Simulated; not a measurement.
# CaGdS2 (P4/mmm): a single-point run

Wanted: a converged single-point run for CaGdS2 (P4/mmm), and a check of what comes out. The structure is shown as the input types it.

Program: an electronic-structure code. Level of theory: DFT PBE+U, scalar-relativistic, plane waves, PAW. These are calculated values, not measurements.

3 further runs of the same task are left out: 3 set aside as unsound or not needed.

## Step 1: The system as given

The structure is tetragonal, space group P4/mmm (No. 123). Conventional cell: a = 3.977 Å, b = 3.977 Å, c = 5.647 Å, α = 90.00°, β = 90.00°, γ = 90.00°. Ca (site symmetry 4/mmm) is surrounded by 6 S at 2.81 to 2.82 Å. Gd (site symmetry 4/mmm) is surrounded by 6 S at 2.81 to 2.82 Å. S (site symmetry 4/mmm) has 4 Gd at 2.81 Å and 2 Ca at 2.82 Å as nearest neighbours. Around S (site symmetry 4/mmm) lie 4 Ca at 2.81 Å and 2 Gd at 2.82 Å.

Coordinates:

```
CELL_PARAMETERS angstrom
3.97746 0.00000 0.00000
0.00000 3.97746 0.00000
0.00000 0.00000 5.64724
ATOMIC_POSITIONS crystal
Ca 0.00000 0.00000 0.00000
Gd 0.50000 0.50000 0.50000
S 0.00000 0.00000 0.50000
S 0.50000 0.50000 0.00000
```

## Step 2: The calculation

input.yaml reads:

```yaml
crystal:
  lattice:
    - [3.977456285, 0.0, 0.0]
    - [0.0, 3.977456285, 0.0]
    - [0.0, 0.0, 5.6472379848]
  atoms:
    - { symbol: Ca, position: [0.0, 0.0, 0.0] }
    - { symbol: Gd, position: [0.5, 0.5, 0.5], spin: 7.0 }
    - { symbol: S, position: [0.0, 0.0, 0.5] }
    - { symbol: S, position: [0.5, 0.5, 0.0] }
basis:
  ecutwfc: 420
  ecutrho_ratio: 4
kpoints:
  mp_grid: { grid: [6, 6, 4] }
hamiltonian:
  xc: pbe
  hubbard: { sites: [{ species: Gd, l: f, u_eff: 6.0 }] }
scf:
  occupations: { method: gaussian, width: 0.05 }
  max_iter: 3
output:
  forces: true
  stress: true
magnetization:
  spin_polarized: true
```

On the command line:

```console
$ dft run input.yaml --threads 4 --pin off --max-ram 6144MiB --backend cpu --events-out ev --progress --plain --runs-dir out
```

What happens when this is run?

After 3 cycles the loop was ended unconverged. The density residual dr2 fell from 1.24 to 0.0328 eV (threshold 1.0e-7) and was still falling. The test that failed last is that of the onsite residual, at 0.213. Its last energy is not a result.

Look at the input: scf.max_iter is 3. The run was allowed too few self-consistency cycles to reach its threshold.

Fix: raise the limit on cycles or leave it at its default.

Run times: of two timed runs behind this (inputs of 4 atoms; 1 unconverged or failed), the shorter lasted 3.2 s of wall time and the longer 6.5 s, on 4 threads of Arm Neoverse V1. The hosts were shared with other jobs. The program was a development build.
